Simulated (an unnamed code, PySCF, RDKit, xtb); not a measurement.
# Isomers of C4H7AlFN, a sample narrowed down

A sample of isomers of C4H7AlFN is drawn. Aim: find which of them has the lowest free energy at 298.15 K, then its properties. The sample is small against all isomers, and the most stable one of this formula need not be in it.

The funnel: GFN2-xTB relaxations, single points with a density functional, relaxations at B3LYP-D3(BJ)/def2-SVP, harmonic vibrations (at GFN2-xTB), and a last energy at a higher level. All values are calculated.

## (1) Possible bonding patterns

Isomers were taken from a list of plausible structures; this is a sample, not all of them. That gives 4 candidates.

```csv
label,SMILES,spin
c265,CC#[N+][AlH2-]/[CH]=C/F,singlet
c355,[F][AlH][N]1C=CCC1,singlet
c717,F/C=C\CC#[N+][AlH3-],singlet
c980,C=C[C@H](F)C#[N+][AlH3-],singlet
```

Candidates are built by distance geometry, with a force field where one applies, in up to four conformers (letters a to d).

## (2) First filter: tight binding

All 5 starts are relaxed the same way. One of them, c980a (taken from a list of plausible isomers, embedded by distance geometry and UFF), in full:

The input, start.xyz:

```xyz
14
c980a
C     -0.273899    -1.280637     1.713157
C     -0.244337     0.054482     1.504517
C      0.934312     0.665325     0.732865
C      0.923132     0.204659    -0.667194
Al     0.817126    -0.658868    -3.536928
F      0.822448     2.044819     0.835783
N      0.909471    -0.125634    -1.803707
H     -1.130971    -1.723530     2.285292
H      0.517225    -1.960211     1.386496
H     -0.988868     0.674949     1.877775
H      1.890640     0.343468     1.209419
H      1.742040    -1.992369    -3.711194
H      1.425266     0.484529    -4.479375
H     -0.642573    -0.995678    -3.975119
```

Launch:

```console
$ xtb start.xyz --gfn 2 --opt
```

Output (excerpt; [...] marks lines left out):

```text
* xtb version 6.7.1
[...]
          :  # basis functions                  41          :
[...]
          :  # electrons                        38          :
[...]
          :  Hamiltonian                  GFN2-xTB          :
[...]
          :  net charge                          0          :
          :  unpaired electrons                  0          :
[...]
   *** convergence criteria satisfied after 18 iterations ***
[...]
   *** GEOMETRY OPTIMIZATION CONVERGED AFTER 79 ITERATIONS ***
[...]
   *** convergence criteria satisfied after 3 iterations ***
[...]
         ::                     SUMMARY                     ::
         :::::::::::::::::::::::::::::::::::::::::::::::::::::
         :: total energy             -20.795459487578 Eh    ::
         :: gradient norm              0.000423030800 Eh/a0 ::
         :: HOMO-LUMO gap              2.002677926215 eV    ::
         ::.................................................::
         :: SCC energy               -21.084582550317 Eh    ::
         :: -> isotropic ES            0.055411583495 Eh    ::
         :: -> anisotropic ES          0.005285441273 Eh    ::
         :: -> anisotropic XC          0.011036456296 Eh    ::
         :: -> dispersion             -0.010309475440 Eh    ::
         :: repulsion energy           0.289123062740 Eh    ::
         :: add. restraining           0.000000000000 Eh    ::
         :: total charge              -0.000000000000 e     ::
         :::::::::::::::::::::::::::::::::::::::::::::::::::::
[...]
        19        2.0000           -0.3831410             -10.4258 (HOMO)
        20                         -0.3095439              -8.4231 (LUMO)
[...]
     #   Z          covCN         q      C6AA      α(0)
     1   6          2.836    -0.077    29.915     8.963
     2   6          2.903    -0.037    28.918     8.817
     3   6          3.665     0.166    18.168     6.113
     4   6          1.949     0.149    27.475     8.465
     5  13          3.426     0.346    93.866    19.743
     6   9          0.787    -0.218    11.421     3.992
     7   7          1.674    -0.082    23.426     7.148
     8   1          0.926     0.085     1.925     2.170
     9   1          0.926     0.089     1.888     2.149
    10   1          0.926     0.087     1.903     2.157
    11   1          0.923     0.107     1.723     2.053
    12   1          0.872    -0.225    12.963     5.638
    13   1          0.880    -0.176     9.186     4.745
    14   1          0.874    -0.215    12.045     5.434
[...]
     #   Z sym  total        # sym  WBO       # sym  WBO       # sym  WBO
 ---------------------------------------------------------------------------
     1   6      3.983 --     2      1.984     8      0.968     9      0.949
     2   6      3.971 --     1      1.984    10      0.952     3      0.945
     3   6      3.907 --     4      1.031     2      0.945     6      0.938
                            11      0.911
     4   6      3.932 --     7      2.739     3      1.031
     5  13      3.186 --    13      0.895    14      0.865    12      0.857
                             7      0.454
     6   9      1.029 --     3      0.938
     7   7      3.359 --     4      2.739     5      0.454
     8   1      0.993 --     1      0.968
     9   1      0.992 --     1      0.949
    10   1      0.992 --     2      0.952
    11   1      0.989 --     3      0.911
[...]
molecular dipole:
                 x           y           z       tot (Debye)
 q only:        0.080       0.047       1.844
   full:        0.165       0.051       2.027       5.172
molecular quadrupole (traceless):
[...]
          | TOTAL ENERGY              -20.795459487578 Eh   |
          | GRADIENT NORM               0.000423030800 Eh/α |
          | HOMO-LUMO GAP               2.002677926215 eV   |
           -------------------------------------------------
[...]
```

## (3) Distinct minima at GFN2-xTB

5 of the 5 relaxations converged. 5 distinct structures remain:

```csv
label,start,SMILES after,spin,energy (kcal/mol)
c355a,drawn,[F][AlH][N]1C=CCC1,singlet,0.0
c717a,drawn,F/C=C\CC#[N+][AlH3-],singlet,89.7
c265a,drawn,CC#[N+][AlH2-]/[CH]=C/F,singlet,98.1
c980a,drawn,C=C[C@H](F)C#[N+][AlH3-],singlet,100.6
c980b,drawn,C=C[C@H](F)C#[N+][AlH3-],singlet,101.6
```

## (4) Second filter: single points

A choice of the minima (the low ones first, few conformers of a pattern, up to a cap) and the lowest that fell apart get a single point at r2SCAN-D4/def2-SVP on the tight-binding geometry, and one at HF/STO-3G for comparison. The lowest singlets are also tried as triplets at the same geometry (label ending in t). The first, c355a:

The input, input.yaml:

```yaml
crystal:
  periodic: [false, false, false]
  atoms:
    - {symbol: C, position_ang: [-1.838471, -0.880841, -0.904410]}
    - {symbol: C, position_ang: [-2.056043, -1.205992, -2.172468]}
    - {symbol: C, position_ang: [-0.938761, -0.689374, -3.037097]}
    - {symbol: C, position_ang: [-0.013398, 0.004880, -2.017523]}
    - {symbol: Al, position_ang: [-0.039155, 0.454800, 0.871736]}
    - {symbol: F, position_ang: [-0.812534, 0.223218, 2.305384]}
    - {symbol: "N", position_ang: [-0.659354, -0.161588, -0.698978]}
    - {symbol: H, position_ang: [1.258112, 1.228739, 0.914105]}
    - {symbol: H, position_ang: [-2.451176, -1.103451, -0.044705]}
    - {symbol: H, position_ang: [-2.889724, -1.753043, -2.566678]}
    - {symbol: H, position_ang: [-0.429366, -1.502620, -3.559916]}
    - {symbol: H, position_ang: [-1.308682, 0.009045, -3.791926]}
    - {symbol: H, position_ang: [0.108240, 1.068567, -2.238282]}
    - {symbol: H, position_ang: [0.981950, -0.446977, -2.000817]}
basis:
  gaussian:
    orbitals: def2-SVP
hamiltonian:
  xc: {name: r2SCAN}
  dispersion: d4
scf:
  lower_state_search: "off"
```

Launch:

```console
$ dft run input.yaml --threads 4 --pin off --max-ram 7830MiB --events-out events.jsonl --progress --plain --runs-dir runs
```

Output (excerpt; [...] marks lines left out):

```text
Warning: RAYON_NUM_THREADS=4 ignored (pool sized by the plan → 4); use --threads N
Functional definition: r2SCAN
  name "r2SCAN"
[...]
1551 factors; their error is unknown
[...]
mean field -15054.14115278 eV, -553.2294833013 hartree, gradient 7.4e-6 eV, S^2 0.000000; 0 other end points of the search recorded, 0 dependent functions left out
reference -15054.14116618 eV, -553.2294837939 hartree; 30, 30 occupied and 107, 107 virtual orbitals, 1551 factors
Total energy: -15054.22757794 eV, -553.2326593674 hartree
Checks for a lower state left out: stability, starts, cluster_reference, orbital_swaps, neighbouring_geometries, increment
```

Wall time 1.9 s (4 threads of Arm Neoverse V1, shared host); peak memory 0.18 GiB.

Relative energies in kcal/mol, each column from its lowest structure that stays in one piece:

```csv
label,SMILES,spin,GFN2-xTB,HF/STO-3G,r2SCAN-D4/def2-SVP
c355a,[F][AlH][N]1C=CCC1,singlet,0.0,0.0,0.0
c265a,CC#[N+][AlH2-]/[CH]=C/F,singlet,98.1,72.1,73.1
c355at,[F][AlH][N]1C=CCC1,triplet,–,–,78.0
c717a,F/C=C\CC#[N+][AlH3-],singlet,89.7,96.0,89.9
c980a,C=C[C@H](F)C#[N+][AlH3-],singlet,100.6,111.4,103.6
c265at,CC#[N+][AlH2-]/[CH]=C/F,triplet,–,–,168.1
c717at,F/C=C\CC#[N+][AlH3-],triplet,–,–,187.7
```

## (5) Refinement at B3LYP-D3(BJ)/def2-SVP

3 candidates are relaxed at B3LYP-D3(BJ)/def2-SVP (chosen among the lowest in one piece, with other spins of them). The first, c355a:

Edit input.yaml of step 4 so:

```diff
@@ -9,3 +9,3 @@
     - {symbol: F, position_ang: [-0.812534, 0.223218, 2.305384]}
-    - {symbol: "N", position_ang: [-0.659354, -0.161588, -0.698978]}
+    - {symbol: N, position_ang: [-0.659354, -0.161588, -0.698978]}
     - {symbol: H, position_ang: [1.258112, 1.228739, 0.914105]}
@@ -20,6 +20,9 @@
     orbitals: def2-SVP
+relax:
+  f_tol: 0.006
+scf:
+  lower_state_search: off
+total_charge: 0
 hamiltonian:
-  xc: {name: r2SCAN}
-  dispersion: d4
-scf:
-  lower_state_search: "off"
+  xc: {name: B3LYP}
+  dispersion: d3bj
```

Launch:

```console
$ dft run input.yaml --threads 4 --pin off --max-ram 7830MiB --events-out events.jsonl --progress --plain --runs-dir runs
```

Output (excerpt; [...] marks lines left out):

```text
Warning: RAYON_NUM_THREADS=4 ignored (pool sized by the plan → 4); use --threads N
[...]
Functional definition: B3LYP
  name "B3LYP"
[...]
1521 factors; integrals over basis functions are off by at most 3.6e-4 eV
[...]
mean field -15060.06722829 eV, -553.4472625593 hartree, gradient 1.7e-6 eV, S^2 0.000000; 0 other end points of the search recorded, 0 dependent functions left out
[...]
reference -15060.06750793 eV, -553.4472728361 hartree; 30, 30 occupied and 107, 107 virtual orbitals, 1521 factors
relax step   1: F+E_penalty+E_count = -15060.64811845 eV  Δ(F+E_penalty+E_count) = +0.000e0 eV  max|allowed force component| = 8.228e-1 eV/Å  Δτ_max = 0.0000 Å  (17 SCF iters, accepted)
[...]
relax step   7: F+E_penalty+E_count = -15060.74972412 eV  Δ(F+E_penalty+E_count) = -7.139e-5 eV  max|allowed force component| = 1.922e-2 eV/Å  Δτ_max = 0.0024 Å  (13 SCF iters, accepted)
[...]
Atom 5 at    -0.945480     0.141916     2.209425 Å, force    -0.000234    -0.000539    -0.000305 eV/Å
Atom 6 at    -0.636172    -0.144551    -0.689306 Å, force     0.005206     0.002773    -0.001264 eV/Å
Atom 7 at     1.327227     1.273655     0.982694 Å, force    -0.000554     0.000127     0.000727 eV/Å
Atom 8 at    -2.442448    -1.096523    -0.009702 Å, force     0.000655     0.000342     0.000277 eV/Å
Atom 9 at    -2.925992    -1.771338    -2.508364 Å, force     0.000263    -0.000059    -0.000477 eV/Å
Atom 10 at    -0.435018    -1.504588    -3.583529 Å, force    -0.000749     0.000533    -0.000443 eV/Å
Atom 11 at    -1.318658     0.008625    -3.807601 Å, force    -0.000522    -0.000110     0.000339 eV/Å
Atom 12 at     0.131126     1.077344    -2.270097 Å, force     0.001224    -0.000104     0.000432 eV/Å
Atom 13 at     1.003066    -0.447075    -2.030751 Å, force    -0.000008    -0.000710     0.000402 eV/Å
Dipole moment:     0.177199     0.048065    -0.344844 e Å
Checks for a lower state left out: stability, starts, cluster_reference, orbital_swaps, neighbouring_geometries, increment
```

Wall time 17 s (4 threads of Arm Neoverse V1, shared host); peak memory 0.34 GiB.

Energy change by step (eV): 0.0000, -0.0835, -0.0998, -0.1009, -0.1012, -0.1015, -0.1016, -0.1016.

After the run. Bond lengths: C1–C2 1.342 Å, C2–C3 1.511 Å, C3–C4 1.557 Å, Al5–F6 1.668 Å, C1–N7 1.403 Å, C4–N7 1.489 Å, Al5–N7 1.785 Å, Al5–H8 1.567 Å, C1–H9 1.092 Å, C2–H10 1.089 Å, C3–H11 1.104 Å, C3–H12 1.105 Å, C4–H13 1.102 Å, C4–H14 1.102 Å. Some angles: C1–C2–C3 109.7°, C2–C1–N7 114.3°, C2–C3–C4 102.9°, C3–C4–N7 106.0°, F6–Al5–N7 116.0°, C1–N7–C4 107.1°, C1–N7–Al5 126.3°, C4–N7–Al5 126.7°, C1–C2–H10 125.5°, C3–C2–H10 124.8°.

## (6) Ranking at B3LYP-D3(BJ)/def2-SVP

```csv
label,spin,r2SCAN-D4/def2-SVP (kcal/mol),"B3LYP-D3(BJ)/def2-SVP, relaxed (kcal/mol)",time
c355a,singlet,0.0,0.0,17 s
c355at,triplet,78.0,49.2,1.8 min
c265a,singlet,73.1,67.7,63 s
```

c355a: Bond lengths: C1–C2 1.342 Å, C2–C3 1.511 Å, C3–C4 1.557 Å, Al5–F6 1.668 Å, C1–N7 1.403 Å, C4–N7 1.489 Å, Al5–N7 1.785 Å, Al5–H8 1.567 Å, C1–H9 1.092 Å, C2–H10 1.089 Å, C3–H11 1.104 Å, C3–H12 1.105 Å, C4–H13 1.102 Å, C4–H14 1.102 Å. Some angles: C1–C2–C3 109.7°, C2–C1–N7 114.3°, C2–C3–C4 102.9°, C3–C4–N7 106.0°, F6–Al5–N7 116.0°, C1–N7–C4 107.1°, C1–N7–Al5 126.3°, C4–N7–Al5 126.7°, C1–C2–H10 125.5°, C3–C2–H10 124.8°.

c355at: Bond lengths: C1–C2 1.399 Å, C2–C3 1.496 Å, C3–C4 1.547 Å, Al5–F6 1.711 Å, C1–N7 1.326 Å, C4–N7 1.461 Å, Al5–N7 2.043 Å, Al5–H8 1.617 Å, C1–H9 1.092 Å, C2–H10 1.090 Å, C3–H11 1.105 Å, C3–H12 1.105 Å, C4–H13 1.103 Å, C4–H14 1.103 Å. Some angles: C1–C2–C3 108.7°, C2–C1–N7 112.8°, C2–C3–C4 102.5°, C3–C4–N7 105.9°, F6–Al5–N7 93.0°, C1–N7–C4 110.1°, C1–N7–Al5 122.3°, C4–N7–Al5 127.2°, C1–C2–H10 125.7°, C3–C2–H10 125.6°.

c265a: Bond lengths: C1–C2 1.452 Å, C3–C4 1.333 Å, C3–Al5 1.968 Å, C4–F6 1.351 Å, C2–N7 1.153 Å, Al5–N7 2.049 Å, C1–H8 1.100 Å, C1–H9 1.101 Å, C1–H10 1.100 Å, Al5–H11 1.596 Å, Al5–H12 1.598 Å, C3–H13 1.100 Å, C4–H14 1.097 Å. Some angles: C1–C2–N7 179.8°, C3–C4–F6 123.9°, C4–C3–Al5 121.7°, C3–Al5–N7 100.5°, C2–N7–Al5 178.3°, C2–C1–H8 109.8°, C2–C1–H9 109.7°, C2–C1–H10 109.8°, C3–C4–H14 125.7°, F6–C4–H14 110.3°.

## (7) Vibrations and thermal terms

The lowest few in one piece go on as finalists. In this search the thermal terms come from GFN2-xTB at its own nearest minimum. The first, c355a:

The input, start.xyz:

```xyz
14
c355a
C     -1.821981    -0.869786    -0.879670
C     -2.061771    -1.210374    -2.155573
C     -0.949916    -0.693544    -3.038835
C      0.000572     0.010708    -2.026216
Al    -0.012917     0.470892     0.865952
F     -0.945480     0.141916     2.209425
N     -0.636172    -0.144551    -0.689306
H      1.327227     1.273655     0.982694
H     -2.442448    -1.096523    -0.009702
H     -2.925992    -1.771338    -2.508364
H     -0.435018    -1.504588    -3.583529
H     -1.318658     0.008625    -3.807601
H      0.131126     1.077344    -2.270097
H      1.003066    -0.447075    -2.030751
```

Launch:

```console
$ xtb start.xyz --gfn 2 --ohess tight
```

Output (excerpt; [...] marks lines left out):

```text
* xtb version 6.7.1
[...]
          :  # basis functions                  41          :
[...]
          :  # electrons                        38          :
[...]
          :  Hamiltonian                  GFN2-xTB          :
[...]
          :  net charge                          0          :
          :  unpaired electrons                  0          :
[...]
   *** convergence criteria satisfied after 13 iterations ***
[...]
   *** GEOMETRY OPTIMIZATION CONVERGED AFTER 13 ITERATIONS ***
[...]
   *** convergence criteria satisfied after 3 iterations ***
[...]
         ::                     SUMMARY                     ::
         :::::::::::::::::::::::::::::::::::::::::::::::::::::
         :: total energy             -20.955811714143 Eh    ::
         :: gradient norm              0.000103948235 Eh/a0 ::
         :: HOMO-LUMO gap              2.718075780485 eV    ::
         ::.................................................::
         :: SCC energy               -21.199393458126 Eh    ::
         :: -> isotropic ES            0.046711494447 Eh    ::
         :: -> anisotropic ES          0.006469889605 Eh    ::
         :: -> anisotropic XC          0.005318324734 Eh    ::
         :: -> dispersion             -0.009178991048 Eh    ::
         :: repulsion energy           0.243581743983 Eh    ::
         :: add. restraining           0.000000000000 Eh    ::
         :: total charge              -0.000000000000 e     ::
         :::::::::::::::::::::::::::::::::::::::::::::::::::::
[...]
        19        2.0000           -0.3424260              -9.3179 (HOMO)
        20                         -0.2425388              -6.5998 (LUMO)
[...]
molecular dipole:
                 x           y           z       tot (Debye)
 q only:        0.255       0.049      -0.638
   full:        0.335       0.093      -0.654       1.883
molecular quadrupole (traceless):
[...]
          | TOTAL ENERGY              -20.955811714145 Eh   |
          | TOTAL ENTHALPY            -20.846362545705 Eh   |
          | TOTAL FREE ENERGY         -20.887113301326 Eh   |
          | GRADIENT NORM               0.000103950423 Eh/α |
[...]
```

## (8) Thermal terms of the finalists

As xtb prints them, at 298.15 K, with its own treatment of low modes:

```csv
label,SMILES,spin,lowest mode (cm⁻¹),zero-point (kcal/mol),G − E (kcal/mol)
c355a,[F][AlH][N]1C=CCC1,singlet,26i,63.5,43.1
c355at,[F][AlH][N]1C=CCC1,triplet,59,61.3,40.1
c265a,CC#[N+][AlH2-]/[CH]=C/F,singlet,10,56.5,32.8
```

c355a keeps an imaginary mode, a small one that points to a nearly free motion; the harmonic terms are rough for it.

## (9) Last filter: a higher level

Single points at CCSD(T)/def2-SVP + MP2/def2-TZVPP - MP2/def2-SVP on the refined geometries decide the order.

c355a, CCSD(T)/def2-SVP:

The input, input.yaml:

```yaml
crystal:
  periodic: [false, false, false]
  atoms:
    - {symbol: C, position_ang: [-1.821981, -0.869786, -0.879670]}
    - {symbol: C, position_ang: [-2.061771, -1.210374, -2.155573]}
    - {symbol: C, position_ang: [-0.949916, -0.693544, -3.038835]}
    - {symbol: C, position_ang: [0.000572, 0.010708, -2.026216]}
    - {symbol: Al, position_ang: [-0.012917, 0.470892, 0.865952]}
    - {symbol: F, position_ang: [-0.945480, 0.141916, 2.209425]}
    - {symbol: "N", position_ang: [-0.636172, -0.144551, -0.689306]}
    - {symbol: H, position_ang: [1.327227, 1.273655, 0.982694]}
    - {symbol: H, position_ang: [-2.442448, -1.096523, -0.009702]}
    - {symbol: H, position_ang: [-2.925992, -1.771338, -2.508364]}
    - {symbol: H, position_ang: [-0.435018, -1.504588, -3.583529]}
    - {symbol: H, position_ang: [-1.318658, 0.008625, -3.807601]}
    - {symbol: H, position_ang: [0.131126, 1.077344, -2.270097]}
    - {symbol: H, position_ang: [1.003066, -0.447075, -2.030751]}
basis:
  gaussian: {orbitals: def2-SVP}
correlation: {method: ccsd_t, frozen_orbitals: {C: 1, Al: 5, F: 1, "N": 1, H: 0}}
```

Launch:

```console
$ dft run input.yaml --threads 4 --pin off --max-ram 7830MiB --events-out events.jsonl --progress --plain --runs-dir runs
```

Output (excerpt; [...] marks lines left out):

```text
Warning: RAYON_NUM_THREADS=4 ignored (pool sized by the plan → 4); use --threads N
Functional definition: HF
  name "HF"
[...]
1377 factors; integrals over basis functions are off by at most 1.4e-3 eV
[...]
mean field -14996.76551804 eV, -551.1209676154 hartree, gradient 1.0e-6 eV, S^2 0.000000; 0 other end points of the search recorded, 0 dependent functions left out
11 core orbitals not correlated: weight in the atoms' cores, before any rotation towards them, 1.000 or more for the frozen orbitals, at most 0.000 for the correlated occupied ones
reference -14996.76551804 eV, -551.1209676154 hartree; 19, 19 occupied and 107, 107 virtual orbitals, 1377 factors
second order -25.84526595 eV of doubles, -0.00000000 eV of singles
cycle   1  -26.43930589 eV  change   -5.9e-1 eV  update   1.2e-1
[...]
cycle  10  -27.28580986 eV  change   -3.1e-6 eV  update   1.6e-5
perturbative correction -0.85881444 eV, -0.0315608484 hartree
Total energy: -15024.91014234 eV, -552.1552634812 hartree
```

Run time: 20 s. Hardware: 4 threads of Arm Neoverse V1, shared host; peak memory 1 GiB.

## (10) c355a at MP2/def2-TZVPP

Edit input.yaml of step 9 so:

```diff
@@ -9,3 +9,3 @@
     - {symbol: F, position_ang: [-0.945480, 0.141916, 2.209425]}
-    - {symbol: "N", position_ang: [-0.636172, -0.144551, -0.689306]}
+    - {symbol: N, position_ang: [-0.636172, -0.144551, -0.689306]}
     - {symbol: H, position_ang: [1.327227, 1.273655, 0.982694]}
@@ -18,3 +18,6 @@
 basis:
-  gaussian: {orbitals: def2-SVP}
-correlation: {method: ccsd_t, frozen_orbitals: {C: 1, Al: 5, F: 1, "N": 1, H: 0}}
+  gaussian:
+    orbitals: def2-TZVPP
+correlation:
+  method: mp2
+  frozen_orbitals: {C: 1, Al: 5, F: 1, "N": 1, H: 0}
```

Launch:

```console
$ dft run input.yaml --threads 4 --pin off --max-ram 7830MiB --events-out events.jsonl --progress --plain --runs-dir runs
```

Output:

```text
Warning: RAYON_NUM_THREADS=4 ignored (pool sized by the plan → 4); use --threads N
[... 2 set-up lines as earlier in the session ...]
  exchange = exact_x
  correlation = 0
1968 factors; integrals over basis functions are off by at most 1.4e-3 eV
mean field evaluation 1: about -15002.6795 eV, gradient 5.0e1 eV
mean field evaluation 2: about -15003.0045 eV, gradient 5.0e1 eV
mean field evaluation 4: about -15008.7854 eV, gradient 5.0e0 eV
mean field evaluation 8: about -15008.8898 eV, gradient 4.5e-1 eV
mean field evaluation 16: about -15008.8904 eV, gradient 2.0e-6 eV
mean field -15008.89044891 eV, -551.5665506061 hartree, gradient 2.0e-6 eV, S^2 0.000000; 0 other end points of the search recorded, 0 dependent functions left out
11 core orbitals not correlated: weight in the atoms' cores, before any rotation towards them, 1.000 or more for the frozen orbitals, at most 0.000 for the correlated occupied ones
reference -15008.89044891 eV, -551.5665506061 hartree; 19, 19 occupied and 296, 296 virtual orbitals, 1968 factors
second order -32.28110240 eV of doubles, -0.00000000 eV of singles
Total energy: -15041.17155131 eV, -552.7528592385 hartree
```

Wall time 7.5 s (4 threads of Arm Neoverse V1, shared host); peak memory 1.1 GiB.

(Continued in part 2 of 2.)
